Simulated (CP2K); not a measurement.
# AM1 run of CH2BClS (SMILES ClB1CS1), part 2 of 2

CP2K 2026.2.

### Step 3. The distorted shape, same level

molecule.pdb

```
HETATM    1 Cl   MOL A   1      -1.565  -2.239   0.604  1.00  0.00          CL
HETATM    2 B    MOL A   1      -1.089  -0.663   0.260  1.00  0.00           B
HETATM    3 C    MOL A   1      -0.043   0.448   0.464  1.00  0.00           C
HETATM    4 S    MOL A   1      -1.531   0.787  -0.609  1.00  0.00           S
HETATM    5 H    MOL A   1       1.448   0.501  -0.418  1.00  0.00           H
HETATM    6 H    MOL A   1      -0.015   1.067   1.351  1.00  0.00           H
END
```

molecule.inp

```
&global
   project_name molecule
   run_type ENERGY
   print_level MEDIUM
&end global

&force_eval
   method QS
   &dft
      # Quickstep
      &qs
         method AM1
         eps_default 1.0E-10
         &se
            &coulomb
               cutoff [angstrom] 50
               rc_range [angstrom] 0
            &end coulomb
            &exchange
               cutoff [angstrom] 50
               rc_range [angstrom] 0
            &end exchange
         &end se
      &end qs
      &poisson
         periodic NONE
         poisson_solver ANALYTIC
      &end poisson
      &scf
         scf_guess ATOMIC
         eps_scf 1.0E-06
         max_scf 150
         added_mos 8
         &diagonalization
            algorithm STANDARD
         &end diagonalization
         &mixing
            method DIRECT_P_MIXING
            alpha 0.4
         &end mixing
      &end scf
      # extra output
      &print
         &moments
            periodic F
            reference COM
            max_moment 1
         &end moments
         &mo ON
            energies T
            occupation_numbers T
            ndigits 6
            &each
               qs_scf 0
            &end each
            add_last NUMERIC
         &end mo
         &hirshfeld OFF
         &end hirshfeld
      &end print
   &end dft
   &subsys
      # vacuum box
      &cell
         abc 15 15.3 14
         periodic NONE
      &end cell
      &topology
         coord_file_name molecule.pdb
         coord_file_format PDB
         conn_file_format OFF
         &center_coordinates
         &end center_coordinates
      &end topology
   &end subsys
&end force_eval
```

Started as:

```sh
$ OMP_NUM_THREADS=1 cp2k.psmp molecule.inp > molecule.out
```

Standard output:

```text
CP2K| version string:                                       CP2K version 2026.2
 CP2K| Input file name                                              molecule.inp

 GLOBAL| Basis set file name                                           BASIS_SET
 GLOBAL| Potential file name                                           POTENTIAL
 GLOBAL| Coordinate file name                                       molecule.pdb
 GLOBAL| Method name                                                        CP2K
 GLOBAL| Project name                                                   molecule
 GLOBAL| Run type                                                         ENERGY
 GLOBAL| FFT library                                                       FFTW3
 GLOBAL| Diagonalization library                                       ScaLAPACK
 GLOBAL| Global print level                                               MEDIUM
 GLOBAL| Total number of message passing processes                             1
 GLOBAL| Number of threads for this process                                    1
 GLOBAL| CPU model name                                                  UNKNOWN

 CELL| Volume [angstrom^3]:                                          3213.000000
 CELL| Vector a [angstrom]:      15.000     0.000     0.000   |a| =    15.000000
 CELL| Vector b [angstrom]:       0.000    15.300     0.000   |b| =    15.300000
 CELL| Vector c [angstrom]:       0.000     0.000    14.000   |c| =    14.000000
 CELL| Angle (b,c), alpha [degree]:                                    90.000000
 CELL| Angle (a,c), beta  [degree]:                                    90.000000
 CELL| Angle (a,b), gamma [degree]:                                    90.000000
 CELL| Numerically orthorhombic:                                             YES
 CELL| Periodicity                                                          NONE

                                   2008 - 2015

 SEMIEMPIRICAL|                             Coulomb Integral cutoff/taper values
 SEMIEMPIRICAL| Cutoff [a.u.]                                             94.486
 SEMIEMPIRICAL| Taper  [a.u.]                                             94.486
 SEMIEMPIRICAL| Range  [a.u.]                                              0.000

 SEMIEMPIRICAL|                            Exchange Integral cutoff/taper values
 SEMIEMPIRICAL| Cutoff [a.u.]                                             94.486
 SEMIEMPIRICAL| Taper  [a.u.]                                             94.486
 SEMIEMPIRICAL| Range  [a.u.]                                              0.000

 *** WARNING in qs_environment.F:2210 :: More added MOs requested than     ***
 *** available. The full set of unoccupied MOs will be used. Use           ***
 *** 'ADDED_MOS -1' to always use all available MOs and to get rid of this ***
 *** warning.                                                              ***

 ATOMIC KIND INFORMATION

  1. Atomic kind: CL                                    Number of atoms:       1

     Orbital Basis Set                                           Chlorine_STO-6G

       Number of orbital shell sets:                                           2
       Number of orbital shells:                                               2
       Number of primitive Cartesian functions:                               12
       Number of Cartesian basis functions:                                    4
       Number of spherical basis functions:                                    4
       Norm type:                                                              2

     AE Potential information for                                       Chlorine
       Gaussian exponent of the core charge distribution:               2.040608
       Electronic configuration (s p d ...):                       2   5   0   0

  2. Atomic kind: B                                     Number of atoms:       1

     Orbital Basis Set                                              Boron_STO-6G

       Number of orbital shell sets:                                           2
       Number of orbital shells:                                               2
       Number of primitive Cartesian functions:                               12
       Number of Cartesian basis functions:                                    4
       Number of spherical basis functions:                                    4
       Norm type:                                                              2

     AE Potential information for                                          Boron
       Gaussian exponent of the core charge distribution:               2.974420
       Electronic configuration (s p d ...):                       2   1   0   0

  3. Atomic kind: C                                     Number of atoms:       1

     Orbital Basis Set                                             Carbon_STO-6G

       Number of orbital shell sets:                                           2
       Number of orbital shells:                                               2
       Number of primitive Cartesian functions:                               12
       Number of Cartesian basis functions:                                    4
       Number of spherical basis functions:                                    4
       Norm type:                                                              2

     AE Potential information for                                         Carbon
       Gaussian exponent of the core charge distribution:               3.373250
       Electronic configuration (s p d ...):                       2   2   0   0

  4. Atomic kind: S                                     Number of atoms:       1

     Orbital Basis Set                                             Sulfur_STO-6G

       Number of orbital shell sets:                                           2
       Number of orbital shells:                                               2
       Number of primitive Cartesian functions:                               12
       Number of Cartesian basis functions:                                    4
       Number of spherical basis functions:                                    4
       Norm type:                                                              2

     AE Potential information for                                         Sulfur
       Gaussian exponent of the core charge distribution:               1.922338
       Electronic configuration (s p d ...):                       2   4   0   0

  5. Atomic kind: H                                     Number of atoms:       2

     Orbital Basis Set                                           Hydrogen_STO-6G

       Number of orbital shell sets:                                           1
       Number of orbital shells:                                               1
       Number of primitive Cartesian functions:                                6
       Number of Cartesian basis functions:                                    1
       Number of spherical basis functions:                                    1
       Norm type:                                                              2

     AE Potential information for                                       Hydrogen
       Gaussian exponent of the core charge distribution:              12.500000
       Electronic configuration (s p d ...):                       1   0   0   0

 MOLECULE KIND INFORMATION

 All atoms are their own molecule, skipping detailed information

 TOTAL NUMBERS AND MAXIMUM NUMBERS

  Total number of            - Atomic kinds:                                   5
                             - Atoms:                                          6
                             - Shell sets:                                    10
                             - Shells:                                        10
                             - Primitive Cartesian functions:                 60
                             - Cartesian basis functions:                     18
                             - Spherical basis functions:                     18

  Maximum angular momentum of the orbital basis functions:                     1

 MODULE QUICKSTEP: ATOMIC COORDINATES IN ANGSTROM

   Atom Kind Element         X             Y             Z       Z(eff)     Mass
      1    1 CL   17      5.993500      5.997000      7.233000   7.0000  35.4530
      2    2 B     5      6.469500      7.573000      6.889000   3.0000  10.8110
      3    3 C     6      7.515500      8.684000      7.093000   4.0000  12.0107
      4    4 S    16      6.027500      9.023000      6.020000   6.0000  32.0650
      5    5 H     1      9.006500      8.737000      6.211000   1.0000   1.0079
      6    5 H     1      7.543500      9.303000      7.980000   1.0000   1.0079

 SCF PARAMETERS         Density guess:                                    ATOMIC
                        --------------------------------------------------------
                        max_scf:                                             150
                        max_scf_history:                                       0
                        max_diis:                                              4
                        --------------------------------------------------------
                        eps_scf:                                        1.00E-06
                        eps_scf_history:                                0.00E+00
                        eps_diis:                                       1.00E-01
                        eps_eigval:                                     1.00E-05
                        --------------------------------------------------------
                        level_shift [a.u.]:                             0.000000
                        added MOs                                         7    0
                        --------------------------------------------------------
                        Mixing method:                           DIRECT_P_MIXING
                        --------------------------------------------------------
                        No outer SCF

 PW_GRID| Information for grid number                                          1
 PW_GRID| Cutoff [a.u.]                                                      1.0
 PW_GRID| spherical cutoff:                                                   NO
 PW_GRID|   Bounds   1             -7       7                Points:          15
 PW_GRID|   Bounds   2             -7       7                Points:          15
 PW_GRID|   Bounds   3             -6       5                Points:          12
 PW_GRID| Volume element (a.u.^3)   8.031         Volume (a.u.^3)     21682.3990
 PW_GRID| Grid span                                                    FULLSPACE

 POISSON| Solver                                                        ANALYTIC
 POISSON| Periodicity                                                       NONE

 Extrapolation method: initial_guess

 Number of electrons:                                                         22
 Number of occupied orbitals:                                                 11
 Number of molecular orbitals:                                                18

 Number of orbital functions:                                                 18
 Number of independent orbital functions:                                     18

 SCF WAVEFUNCTION OPTIMIZATION

  Step     Update method      Time    Convergence         Total energy    Change
  ------------------------------------------------------------------------------
     1 P_Mix/Diag. 0.40E+00    0.0     0.63152205       -25.2157810518 -2.52E+01
     2 P_Mix/Diag. 0.40E+00    0.0     0.40838723       -26.4708054485 -1.26E+00
     3 P_Mix/Diag. 0.40E+00    0.0     0.26258477       -27.3858167421 -9.15E-01
     4 P_Mix/Diag. 0.40E+00    0.0     0.16849617       -28.0001444592 -6.14E-01
     5 P_Mix/Diag. 0.40E+00    0.0     0.12755573       -28.3955475630 -3.95E-01
     6 P_Mix/Diag. 0.40E+00    0.0     0.10113196       -28.6442151015 -2.49E-01
     7 P_Mix/Diag. 0.40E+00    0.0     0.07899364       -28.7985591801 -1.54E-01
     8 DIIS/Diag.  0.83E-02    0.0     0.11076195       -28.8936425732 -9.51E-02
     9 P_Mix/Diag. 0.40E+00    0.0     0.00192985       -29.0440897904 -1.50E-01
    10 DIIS/Diag.  0.12E-03    0.0     0.00218281       -29.0440915540 -1.76E-06
    11 DIIS/Diag.  0.21E-03    0.0     0.00077157       -29.0440967629 -5.21E-06
    12 DIIS/Diag.  0.29E-03    0.0     0.00023090       -29.0440955658  1.20E-06
    13 DIIS/Diag.  0.29E-03    0.0     0.00010794       -29.0440953971  1.69E-07
    14 DIIS/Diag.  0.31E-03    0.0     0.00258130       -29.0440951164  2.81E-07
    15 DIIS/Diag.  0.22E-04    0.0     0.00006267       -29.0440980607 -2.94E-06
    16 DIIS/Diag.  0.11E-04    0.0     0.00003584       -29.0440980677 -6.96E-09
    17 DIIS/Diag.  0.17E-05    0.0     0.00000608       -29.0440980695 -1.87E-09
    18 DIIS/Diag.  0.62E-06    0.0     0.00000200       -29.0440980696 -6.44E-11
    19 DIIS/Diag.  0.20E-06    0.0     0.00000073       -29.0440980696 -7.18E-12

  *** SCF run converged in    19 steps ***

  Core-core repulsion energy [eV]:                           1037.46452312112365
  Core Hamiltonian energy [eV]:                             -1260.28942163536453
  Two-electron integral energy [eV]:                        -1135.01040565080370
  Electronic energy [eV]:                                   -1827.79462446076627

  Total energy [eV]:                                         -790.33010133964285

  Atomic reference energy [eV]:                               793.20675100120195
  Heat of formation [kcal/mol]:                                66.33712237187751

 MO| EIGENVALUES AND OCCUPATION NUMBERS
 MO|
 MO|  Index      Eigenvalue [a.u.]        Eigenvalue [eV]             Occupation
 MO|      1              -1.402012             -38.150689               2.000000
 MO|      2              -1.119274             -30.456982               2.000000
 MO|      3              -0.767407             -20.882213               2.000000
 MO|      4              -0.639612             -17.404719               2.000000
 MO|      5              -0.540553             -14.709208               2.000000
 MO|      6              -0.508530             -13.837812               2.000000
 MO|      7              -0.496740             -13.516991               2.000000
 MO|      8              -0.462980             -12.598321               2.000000
 MO|      9              -0.427742             -11.639448               2.000000
 MO|     10              -0.386864             -10.527093               2.000000
 MO|     11              -0.344962              -9.386889               2.000000
 MO|     12              -0.017749              -0.482983               0.000000
 MO|     13               0.002906               0.079066               0.000000
 MO|     14               0.015661               0.426164               0.000000
 MO|     15               0.040719               1.108018               0.000000
 MO|     16               0.084215               2.291602               0.000000
 MO|     17               0.144562               3.933740               0.000000
 MO|     18               0.158650               4.317084               0.000000
 MO| Sum:                                                              22.000000
 MO| E(Fermi):           -0.344962 a.u.         -9.386889 eV
 MO| Band gap:            0.327213 a.u.          8.903906 eV

 POPULATION ANALYSIS

  # Atom   Element   Kind        Atomic population                    Net charge
       1      CL        1                 6.993173                      0.006827
       2      B         2                 2.927896                      0.072104
       3      C         3                 4.296199                     -0.296199
       4      S         4                 6.078184                     -0.078184
       5      H         5                 0.844438                      0.155562
       6      H         5                 0.860111                      0.139889
 # Total charge                          22.000000                     -0.000000

 SE_DIPOLE| Dipole type                                             non-periodic
 SE_DIPOLE| Moment [a.u.]          -0.61453670       0.17012594      -0.31542457
 SE_DIPOLE| Moment [Debye]         -1.56199633       0.43241697      -0.80172922
 SE_DIPOLE| Derivative [a.u.]       0.00000000       0.00000000       0.00000000

 ENERGY| Total FORCE_EVAL ( QS ) energy [hartree]            -29.044098069610712

 MEMORY| Estimated peak process memory [MiB]                                 138

 -------------------------------------------------------------------------------
 ----                             MULTIGRID INFO                            ----
 -------------------------------------------------------------------------------
 total grid count     :          2970              cutoff [a.u.]            1.00

 -------------------------------------------------------------------------------
 -                                                                             -
 -                                T I M I N G                                  -
 -                                                                             -
 -------------------------------------------------------------------------------
 SUBROUTINE                       CALLS  ASD         SELF TIME        TOTAL TIME
                                MAXIMUM       AVERAGE  MAXIMUM  AVERAGE  MAXIMUM
 CP2K                                 1  1.0    0.003    0.003    0.044    0.044
 qs_energies                          1  2.0    0.000    0.000    0.033    0.033
 scf_env_do_scf                       1  3.0    0.000    0.000    0.031    0.031
 scf_env_do_scf_inner_loop           19  4.0    0.001    0.001    0.031    0.031
 qs_scf_new_mos                      19  5.0    0.000    0.000    0.022    0.022
 calculate_dm_sparse                 19  6.0    0.000    0.000    0.015    0.015
 cp_dbcsr_plus_fm_fm_t               19  7.0    0.000    0.000    0.014    0.014
 dbcsr_multiply_generic              19  8.0    0.001    0.001    0.011    0.011
 qs_ks_update_qs_env                 19  5.0    0.000    0.000    0.006    0.006
 make_m2s                            38  9.0    0.000    0.000    0.006    0.006
 rebuild_ks_matrix                   19  6.0    0.000    0.000    0.006    0.006
 build_se_fock_matrix                19  7.0    0.000    0.000    0.006    0.006
 qs_init_subsys                       1  2.0    0.001    0.001    0.005    0.005
 build_fock_matrix_coulomb           19  8.0    0.001    0.001    0.005    0.005
 dbcsr_finalize                     336 10.2    0.001    0.001    0.004    0.004
 -------------------------------------------------------------------------------

 -------------------------------------------------------------------------------
```

Run time: 0.4 s. Hardware: 1 thread of Arm Neoverse N1, shared host; peak memory 0.14 GiB.

### Step 4. What came out

What follows sums up all 2 parts.

Level: AM1.

| quantity | value |
| --- | --- |
| first shape: total energy | -29.15390 Eh |
| first shape: dipole moment | 1.60 D |
| first shape: HOMO energy | -9.74 eV |
| first shape: LUMO energy | -0.46 eV |
| first shape: HOMO–LUMO gap | 9.28 eV |
| first shape: heat of formation | -2.6 kcal/mol |
| distorted shape: total energy | -29.04410 Eh |
| distorted shape: dipole moment | 1.81 D |
| distorted shape: HOMO energy | -9.39 eV |
| distorted shape: LUMO energy | -0.48 eV |
| distorted shape: HOMO–LUMO gap | 8.90 eV |
| distorted shape: heat of formation | 66.3 kcal/mol |
| energy change with the C3–H5 bond stretched from 1.083 to 1.733 Å | 2.988 eV |

**Reading.** With the C3–H5 bond stretched from 1.083 to 1.733 Å the energy rises by 2.99 eV (69 kcal/mol). The first shape isn't relaxed at this level, so the change isn't measured from a minimum.
